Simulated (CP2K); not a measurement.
**GFN2-xTB run of CH5AlBNO (SMILES [CH3][Al]1[NH][B]1O)**

Aim: the vertical ionisation energy of CH5AlBNO at GFN2-xTB, from 2 runs. 

The results are computed with CP2K 2026.2.

### Step 1. The system as given

CH5AlBNO: 10 atoms, total charge 0, spin state singlet. As SMILES, `[CH3][Al]1[NH][B]1O`. Geometry: a GFN2-xTB relaxation, a rough one for these elements and not checked as a minimum. This is one conformer, not always the lowest.

Bond lengths: C1–Al2 2.000 Å, Al2–N3 1.855 Å, Al2–B4 1.995 Å, N3–B4 1.429 Å, B4–O5 1.345 Å, C1–H6 1.099 Å, C1–H7 1.097 Å, C1–H8 1.097 Å, N3–H9 1.018 Å, O5–H10 0.953 Å. Some angles: C1–Al2–N3 132.2°, C1–Al2–B4 175.6°, N3–Al2–B4 43.4°, Al2–N3–B4 73.5°, Al2–B4–N3 63.1°, Al2–B4–O5 167.7°, N3–B4–O5 129.2°, Al2–C1–H6 110.4°, Al2–C1–H7 112.8°, Al2–C1–H8 112.8°.

### Step 2. Energy and forces at GFN2-xTB

Input file qs.inp:

```
&FORCE_EVAL
    METHOD Quickstep
    &DFT
        &QS
            METHOD XTB
            EPS_DEFAULT 1.0E-10
            &XTB
                GFN_TYPE TBLITE
                &TBLITE
                    METHOD GFN2
                &END TBLITE
                CHECK_ATOMIC_CHARGES F
            &END XTB
        &END QS
        &POISSON
            PERIODIC NONE
            POISSON_SOLVER ANALYTIC
        &END POISSON
        &SCF
            SCF_GUESS ATOMIC
            EPS_SCF 1.0E-07
            MAX_SCF 150
            ADDED_MOS 4
            &DIAGONALIZATION
                ALGORITHM STANDARD
            &END DIAGONALIZATION
            &MIXING
                METHOD DIRECT_P_MIXING
                ALPHA 0.4
            &END MIXING
        &END SCF
        &PRINT
            &MOMENTS
                PERIODIC F
                REFERENCE COM
                MAX_MOMENT 1
            &END MOMENTS
            &MO ON
                ENERGIES T
                OCCUPATION_NUMBERS T
                NDIGITS 6
                &EACH
                    QS_SCF 0
                &END EACH
                ADD_LAST NUMERIC
            &END MO
            &HIRSHFELD OFF
            &END HIRSHFELD
        &END PRINT
    &END DFT
    &SUBSYS
        &CELL
            ABC 21 20.8 18.6
            PERIODIC NONE
        &END CELL
        &COORD
            SCALED T
            C    0.42626548   0.42021058   0.48424355
            Al   0.49903167   0.48202452   0.47876667
            N    0.57275167   0.49055192   0.53283118
            B    0.57453310   0.54021154   0.47978817
            O    0.61914071   0.58550865   0.46848871
            H    0.43453500   0.38467837   0.52692849
            H    0.38085929   0.44384808   0.49646720
            H    0.41934595   0.39321010   0.43420054
            H    0.60800643   0.48461683   0.56981075
            H    0.61294881   0.61532163   0.43018925
        &END COORD
    &END SUBSYS
    &PRINT
        &FORCES ON
        &END FORCES
    &END PRINT
&END FORCE_EVAL

&GLOBAL
    PROJECT qs
    RUN_TYPE ENERGY_FORCE
    PRINT_LEVEL MEDIUM
&END GLOBAL
```

Launch:

```
$ OMP_NUM_THREADS=1 cp2k.psmp qs.inp > qs.out
```

The program printed:

```text
CP2K| version string:                                       CP2K version 2026.2
[...]
 GLOBAL| Method name                                                        CP2K
[...]
 GLOBAL| Run type                                                   ENERGY_FORCE
[...]
                             - Atoms:                                         10
[...]
                             - Spherical basis functions:                     30
[...]
 Number of electrons:                                                         26
[...]
  *** SCF run converged in    21 steps ***
[...]
  Fermi energy:                                                -0.24362502312739
[...]
 TB_DIPOLE| Moment [Debye]         -1.48887331       0.68010548      -1.81227889
 TB_DIPOLE| Derivative [a.u.]       0.00000000       0.00000000       0.00000000
[...]
 ENERGY| Total FORCE_EVAL ( QS ) energy [hartree]            -13.971475364846627
 FORCES| Atomic forces [hartree/bohr]
 FORCES|   Atom     x               y               z               |f|
 FORCES|      1  1.92897584E-05 -8.92763912E-05 -6.79500845E-06   9.15889783E-05
 FORCES|      2  1.74784047E-05 -3.77828371E-05  4.41763891E-06   4.18635038E-05
 FORCES|      3  1.92720403E-05  2.29378537E-05  7.31478604E-05   7.90453424E-05
 FORCES|      4 -5.03129394E-05 -1.46835984E-06 -4.81450531E-05   6.96526675E-05
 FORCES|      5  5.59484340E-05 -1.01750409E-04  9.97311679E-05   1.53067563E-04
 FORCES|      6 -4.40851189E-05  2.95944713E-05 -5.29786769E-05   7.50071373E-05
 FORCES|      7 -2.41151141E-05  1.87585156E-05  8.82467496E-07   3.05646754E-05
 FORCES|      8  1.61172515E-05  4.63194487E-05  4.31605340E-05   6.53306116E-05
 FORCES|      9  2.65935895E-05  4.34999824E-06 -1.71793163E-05   3.19573215E-05
 FORCES|     10 -3.61863061E-05  1.08317710E-04 -9.62416139E-05   1.49347324E-04
 FORCES| Sum     7.28922673E-17 -7.02427482E-17  4.20128342E-19
 FORCES| Total atomic force                                       1.01229950E-16
[...]
```

Run time: 0.3 s. Hardware: 1 thread of Arm Neoverse V1, shared host.

### Step 3. The doublet cation, same level

Input file calc.inp:

```
&global
 project calc
 run_type ENERGY_FORCE
 print_level MEDIUM
&end global

&force_eval
 method QS
 &dft
  charge 1
  multiplicity 2
  uks T
  &qs
   method XTB
   eps_default 1.0E-10
   &xtb
    gfn_type TBLITE
    &tblite
     method GFN2
    &end tblite
    check_atomic_charges F
   &end xtb
  &end qs
  &poisson
   periodic NONE
   poisson_solver ANALYTIC
  &end poisson
  &scf
   scf_guess ATOMIC
   eps_scf 1.0E-07
   max_scf 150
   added_mos 8
   &diagonalization
    algorithm STANDARD
   &end diagonalization
   &mixing
    method DIRECT_P_MIXING
    alpha 0.4
   &end mixing
   &smear ON
    method FERMI_DIRAC
    electronic_temperature [K] 300
   &end smear
  &end scf
  &print
   &moments
    periodic F
    reference COM
    max_moment 1
   &end moments
   &mo ON
    energies T
    occupation_numbers T
    ndigits 6
    &each
     qs_scf 0
    &end each
    add_last NUMERIC
   &end mo
   &hirshfeld OFF
   &end hirshfeld
  &end print
 &end dft
 &subsys
  &cell
   abc 21 20.8 18.6
   periodic NONE
  &end cell
  &coord
   SCALED T
   C    0.42626548   0.42021058   0.48424355
   Al   0.49903167   0.48202452   0.47876667
   N    0.57275167   0.49055192   0.53283118
   B    0.57453310   0.54021154   0.47978817
   O    0.61914071   0.58550865   0.46848871
   H    0.43453500   0.38467837   0.52692849
   H    0.38085929   0.44384808   0.49646720
   H    0.41934595   0.39321010   0.43420054
   H    0.60800643   0.48461683   0.56981075
   H    0.61294881   0.61532163   0.43018925
  &end coord
 &end subsys
 &print
  &forces ON
  &end forces
 &end print
&end force_eval
```

Launch:

```
$ OMP_NUM_THREADS=1 cp2k.psmp calc.inp > calc.out
```

The program printed:

```text
CP2K| version string:                                       CP2K version 2026.2
[...]
 GLOBAL| Method name                                                        CP2K
[...]
 GLOBAL| Run type                                                   ENERGY_FORCE
[...]
                             - Atoms:                                         10
[...]
                             - Spherical basis functions:                     30
[...]
 Number of electrons:                                                         13
[...]
  *** SCF run converged in    22 steps ***
[...]
  Fermi energy:                                                -0.54409736363311
[...]
 TB_DIPOLE| Moment [Debye]         -2.49987773      -0.55806984      -1.36416695
 TB_DIPOLE| Derivative [a.u.]       0.00000000       0.00000000       0.00000000
[...]
 ENERGY| Total FORCE_EVAL ( QS ) energy [hartree]            -13.546034348757571
 FORCES| Atomic forces [hartree/bohr]
 FORCES|   Atom     x               y               z               |f|
 FORCES|      1 -4.69055300E-03  9.38907360E-05 -3.74075836E-03   6.00028132E-03
 FORCES|      2 -2.12433485E-02 -3.41679650E-02  1.73847123E-02   4.38287338E-02
 FORCES|      3 -1.28610186E-02  1.63015996E-02 -2.57931218E-02   3.31124309E-02
 FORCES|      4  6.62022903E-02  2.61413966E-02  2.48538430E-02   7.53911757E-02
 FORCES|      5 -3.88032218E-02 -2.55693662E-02 -4.56462416E-03   4.66938787E-02
 FORCES|      6  4.38744136E-03  3.60184550E-03 -2.14462797E-04   5.68057453E-03
 FORCES|      7  1.14487114E-03  3.95709891E-03 -1.33520420E-05   4.11941015E-03
 FORCES|      8  2.76816774E-03  1.70698557E-03 -2.48539970E-03   4.09313621E-03
 FORCES|      9 -3.45480500E-03  5.35464838E-04 -3.17926692E-03   4.72547758E-03
 FORCES|     10  6.55017629E-03  7.39904945E-03 -2.24756947E-03   1.01342149E-02
 FORCES| Sum     1.64798730E-16  1.54390389E-16 -2.90132501E-16
 FORCES| Total atomic force                                       3.67657289E-16
[...]
```

Run time: 0.35 s. Hardware: 1 thread of Arm Neoverse V1, shared host.

### Step 4. Summary of results

Level: GFN2-xTB.

| quantity | value |
| --- | --- |
| singlet CH5AlBNO: total energy | -13.97148 Eh |
| singlet CH5AlBNO: dipole moment (from atomic charges alone) | 2.44 D |
| singlet CH5AlBNO: HOMO energy | -8.44 eV |
| singlet CH5AlBNO: LUMO energy | -5.73 eV |
| singlet CH5AlBNO: HOMO–LUMO gap | 2.70 eV |
| singlet CH5AlBNO: largest force on an atom | 0.008 eV/Å |
| doublet cation: total energy | -13.54603 Eh |
| doublet cation: HOMO energy (highest over α and β) | -14.93 eV |
| doublet cation: LUMO energy (lowest over α and β) | -14.68 eV |
| doublet cation: largest force on an atom | 3.877 eV/Å |
| vertical ionisation energy (to the doublet cation) | 11.577 eV |

In words: Removing an electron at fixed nuclei costs 11.58 eV (267 kcal/mol). xTB total energies overstate such differences by several eV unless an empirical shift is taken off; none is applied here. The dipole (singlet CH5AlBNO) comes from point charges on the atoms alone, without atomic dipoles, so it is partial.
